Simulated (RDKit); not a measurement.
# C7H8 (cycloheptatriene): levels of theory compared

Wanted: a comparison of 3 runs (MMFF94, UFF, extended Hückel) of C7H8 (cycloheptatriene). Input form: a Python script.

The calculation is run with RDKit 2026.09.1.

1 further run of the same task is left out (set aside as unsound or not needed).

## (1) Starting point

C7H8: 15 atoms, total charge 0, spin state singlet. SMILES: `C1=CC=CCC=C1`. Geometry: relaxed at GFN2-xTB.

Bond lengths: C1–C2 1.351 Å, C2–C3 1.436 Å, C3–C4 1.338 Å, C4–C5 1.495 Å, C5–C6 1.496 Å, C1–C7 1.436 Å, C6–C7 1.338 Å, C1–H8 1.083 Å, C2–H9 1.083 Å, C3–H10 1.083 Å, C4–H11 1.081 Å, C5–H12 1.088 Å, C5–H13 1.094 Å, C6–H14 1.081 Å, C7–H15 1.083 Å. Some angles: C1–C2–C3 124.6°, C2–C1–C7 124.6°, C2–C3–C4 124.7°, C3–C4–C5 121.2°, C4–C5–C6 103.9°, C5–C6–C7 121.2°, C1–C7–C6 124.6°, C1–C2–H9 118.5°, C3–C2–H9 116.3°, C2–C1–H8 118.5°.

## (2) A single-point energy at MMFF94 (run 1)

mol.sdf reads:

```

     RDKit          3D

 15 15  0  0  0  0  0  0  0  0999 V2000
   -0.8280   -0.0641    1.3924 C   0  0  0  0  0  0  0  0  0  0  0  0
    0.4736   -0.4122    1.4947 C   0  0  0  0  0  0  0  0  0  0  0  0
    1.3098   -0.7782    0.3866 C   0  0  0  0  0  0  0  0  0  0  0  0
    1.2213   -0.2511   -0.8405 C   0  0  0  0  0  0  0  0  0  0  0  0
    0.3340    0.9201   -1.1181 C   0  0  0  0  0  0  0  0  0  0  0  0
   -1.0471    0.3547   -1.0187 C   0  0  0  0  0  0  0  0  0  0  0  0
   -1.5636   -0.0103    0.1608 C   0  0  0  0  0  0  0  0  0  0  0  0
   -1.4046    0.0508    2.3020 H   0  0  0  0  0  0  0  0  0  0  0  0
    0.8913   -0.5638    2.4825 H   0  0  0  0  0  0  0  0  0  0  0  0
    2.0390   -1.5553    0.5797 H   0  0  0  0  0  0  0  0  0  0  0  0
    1.7953   -0.6614   -1.6595 H   0  0  0  0  0  0  0  0  0  0  0  0
    0.5254    1.3482   -2.0998 H   0  0  0  0  0  0  0  0  0  0  0  0
    0.4780    1.6851   -0.3495 H   0  0  0  0  0  0  0  0  0  0  0  0
   -1.6229    0.2513   -1.9283 H   0  0  0  0  0  0  0  0  0  0  0  0
   -2.6016   -0.3138    0.2156 H   0  0  0  0  0  0  0  0  0  0  0  0
  2  1  2  0
  3  2  1  0
  4  3  2  0
  5  4  1  0
  6  5  1  0
  7  6  2  0
  7  1  1  0
  8  1  1  0
  9  2  1  0
 10  3  1  0
 11  4  1  0
 12  5  1  0
 13  5  1  0
 14  6  1  0
 15  7  1  0
M  END
$$$$
```

ff.py reads:

```python
# MMFF94 energy with RDKit
import json
import numpy as np
from rdkit import Chem
from rdkit.Chem import AllChem

m = Chem.MolFromMolFile("mol.sdf", removeHs=False)
symbols = [a.GetSymbol() for a in m.GetAtoms()]
start = m.GetConformer().GetPositions().copy()

props = AllChem.MMFFGetMoleculeProperties(m, mmffVariant="MMFF94")
ff = AllChem.MMFFGetMoleculeForceField(m, props)
e = ff.CalcEnergy()
g = np.array(ff.CalcGrad()).reshape(-1, 3)
print(f"MMFF94 energy {e:.5f} kcal/mol, gradient norm {np.linalg.norm(g):.4f} kcal/mol/angstrom")
print("atom  type  charge   gradient")
for i, a in enumerate(symbols):
    print(f"{a:<2}{i + 1:<3} {props.GetMMFFAtomType(i):4d} {props.GetMMFFPartialCharge(i):8.4f}  " + " ".join(f"{c:9.4f}" for c in g[i]))
names = ["Bond", "Angle", "StretchBend", "Oop", "Torsion", "VdW", "Ele"]
terms = []
for name in names:
    for other in names:
        getattr(props, f"SetMMFF{other}Term")(other == name)
    terms.append(AllChem.MMFFGetMoleculeForceField(m, props).CalcEnergy())
    print(f"{name:<12} {terms[-1]:11.5f} kcal/mol")
json.dump(dict(symbols=symbols, start=start.tolist(), energy=e, gradient=g.tolist(), charges_other=[props.GetMMFFPartialCharge(i) for i in range(len(symbols))], atom_types=[str(props.GetMMFFAtomType(i)) for i in range(len(symbols))], energy_term_names=names, energy_terms=terms), open("results.json", "w"))
```

Command:

```sh
$ python ff.py
```

The log of the run:

```text
MMFF94 energy 24.65990 kcal/mol, gradient norm 53.7236 kcal/mol/angstrom
atom  type  charge   gradient
C 1      2  -0.1500   -11.1840    6.4198   -8.7880
C 2      2  -0.1500    13.9601   -0.2761   -6.8135
C 3      2  -0.1500   -12.3926    8.9012    0.5795
C 4      2  -0.2882   -16.3824  -11.5232    2.0980
C 5      1   0.2764     7.5072   27.3137   -1.1279
C 6      2  -0.2882     8.1023  -18.0814    4.4287
C 7      2  -0.1500    14.8441    1.4444    2.5950
H 8      5   0.1500     1.4487   -4.1772   -2.5336
H 9      5   0.1500    -2.9312   -3.0613   -2.8364
H 10     5   0.1500     0.3841    5.2002    0.8495
H 11     5   0.1500    -6.4268   -2.1026    0.6081
H 12     5   0.0000    -0.6904   -1.7064    2.9897
H 13     5   0.0000    -2.6106   -8.1303    5.7157
H 14     5   0.1500     4.1477   -5.0597    1.1849
H 15     5   0.1500     2.2239    4.8392    1.0504
Bond             0.40979 kcal/mol
Angle            2.71177 kcal/mol
StretchBend     -0.14785 kcal/mol
Oop              0.09973 kcal/mol
Torsion          4.30601 kcal/mol
VdW             15.67388 kcal/mol
Ele              1.60657 kcal/mol
```

Wall time 0.16 s (1 thread of Arm Neoverse V2, shared host).

## (3) A single-point energy at UFF (run 2)

mol.sdf is that of step 2.

ff.py reads:

```python
# UFF energy with RDKit
import json
import numpy as np
from rdkit import Chem
from rdkit.Chem import AllChem

molecule = Chem.MolFromMolFile("mol.sdf", removeHs=False)
symbols = [a.GetSymbol() for a in molecule.GetAtoms()]
start = molecule.GetConformer().GetPositions().copy()

ff = AllChem.UFFGetMoleculeForceField(molecule)
e = ff.CalcEnergy()
g = np.array(ff.CalcGrad()).reshape(-1, 3)
print(f"UFF energy {e:.5f} kcal/mol, gradient norm {np.linalg.norm(g):.4f} kcal/mol/angstrom")
json.dump(dict(symbols=symbols, start=start.tolist(), energy=e, gradient=g.tolist()), open("results.json", "w"))
```

Command:

```sh
$ python ff.py
```

The log of the run:

```text
UFF energy 24.36610 kcal/mol, gradient norm 97.0174 kcal/mol/angstrom
```

Run time: 0.16 s. Hardware: 1 thread of Arm Neoverse V2, shared host.

## (4) Energy and one-electron properties at extended Hückel (run 3)

mol.xyz reads:

```xyz
15

C     -0.827980    -0.064080     1.392350
C      0.473590    -0.412190     1.494730
C      1.309830    -0.778210     0.386650
C      1.221320    -0.251130    -0.840490
C      0.334040     0.920110    -1.118100
C     -1.047120     0.354740    -1.018700
C     -1.563560    -0.010270     0.160820
H     -1.404630     0.050810     2.301950
H      0.891280    -0.563820     2.482550
H      2.038960    -1.555300     0.579710
H      1.795330    -0.661440    -1.659530
H      0.525420     1.348200    -2.099770
H      0.478000     1.685140    -0.349460
H     -1.622920     0.251260    -1.928340
H     -2.601560    -0.313810     0.215620
```

ff.py reads:

```python
# eht eht with RDKit
import json
import numpy as np
from rdkit import Chem
from rdkit.Chem import AllChem
from rdkit.Chem import rdDetermineBonds
from rdkit.Chem import rdEHTTools

molecule = Chem.MolFromXYZFile("mol.xyz")
symbols = [a.GetSymbol() for a in molecule.GetAtoms()]
start = molecule.GetConformer().GetPositions().copy()

ok, res = rdEHTTools.RunMol(molecule, keepOverlapAndHamiltonianMatrices=True)
if not ok:
    raise RuntimeError("the extended Hueckel run failed")
eps = np.array(res.GetOrbitalEnergies())
nel = res.numElectrons
homo = (nel + 1) // 2 - 1
print(f"{res.numOrbitals} orbitals, {nel} valence electrons, sum of one-electron energies {res.totalEnergy:.4f} eV")
for i in range(max(0, homo - 5), min(len(eps), homo + 6)):
    print(f"{i + 1:4d} {eps[i]:10.4f} eV", "(HOMO)" if i == homo else "(LUMO)" if i == homo + 1 else "")
q = np.array(res.GetAtomicCharges())
print("Mulliken charges:", " ".join(f"{a}{i + 1}={c:+.3f}" for i, (a, c) in enumerate(zip(symbols, q))))
op = res.GetReducedOverlapPopulationMatrix()
pairs = [(k, i, op[i * (i + 1) // 2 + k]) for i in range(len(symbols)) for k in range(i) if abs(op[i * (i + 1) // 2 + k]) > 0.1]
print("reduced overlap populations above 0.1")
for k, i, p in pairs:
    print(f"  {symbols[k]}{k + 1}-{symbols[i]}{i + 1} {p:7.3f}")
json.dump(dict(symbols=symbols, start=start.tolist(), energy=res.totalEnergy * 23.060548, homo=eps[homo], lumo=eps[homo + 1] if homo + 1 < len(eps) else None, orbital_energies=eps.round(4).tolist(), charges_mulliken=q.tolist(), bond_orders=[[k + 1, i + 1, round(p, 4)] for k, i, p in pairs], nel=nel), open("results.json", "w"))
```

Command:

```sh
$ python ff.py
```

The log of the run:

```text
36 orbitals, 36 valence electrons, sum of one-electron energies -640.5042 eV
  13   -13.9105 eV
  14   -13.9058 eV
  15   -13.6354 eV
  16   -13.4150 eV
  17   -12.5662 eV
  18   -12.1378 eV (HOMO)
  19    -8.8959 eV (LUMO)
  20    -7.5833 eV
  21    -5.6475 eV
  22     2.5661 eV
  23     2.9889 eV
Mulliken charges: C1=-0.045 C2=-0.045 C3=-0.088 C4=+0.017 C5=+0.016 C6=+0.017 C7=-0.088 H8=+0.027 H9=+0.027 H10=+0.035 H11=+0.031 H12=+0.013 H13=+0.018 H14=+0.031 H15=+0.035
reduced overlap populations above 0.1
  C1-C2   1.204
  C2-C3   0.939
  C3-C4   1.253
  C4-C5   0.774
  C5-C6   0.774
  C1-C7   0.939
  C6-C7   1.253
  C1-H8   0.797
  C2-H9   0.797
  C3-H10   0.792
  C4-H11   0.800
  C5-H12   0.797
  C5-H13   0.790
  C6-H14   0.800
  C7-H15   0.792
```

It took 0.18 s on 1 thread of Arm Neoverse V2, shared host.

Atomic charges (e):

```tsv
atom	Mulliken
C1	-0.045
C2	-0.045
C3	-0.088
C4	+0.017
C5	+0.016
C6	+0.017
C7	-0.088
H8	+0.027
H9	+0.027
H10	+0.035
H11	+0.031
H12	+0.013
H13	+0.018
H14	+0.031
H15	+0.035
```

## (5) The series

```tsv
run	level	task	energy (Eh)	largest force (eV/Å)	wall time
1	MMFF94	energy	0.039298	1.229	0.16 s
2	UFF	energy	0.038830	1.933	0.16 s
3	extended Hückel	properties	-23.538096	–	0.18 s
```

## (6) What came out

```
                      quantity         value
run 3: sum of orbital energies  -23.53810 Eh
            run 3: HOMO energy     -12.14 eV
            run 3: LUMO energy      -8.90 eV
          run 3: HOMO–LUMO gap       3.24 eV
```

**Reading.** Force-field and semi-empirical energies have zeros of their own, so their totals don't compare. All runs together took 0.5 s, the longest 0.18 s.
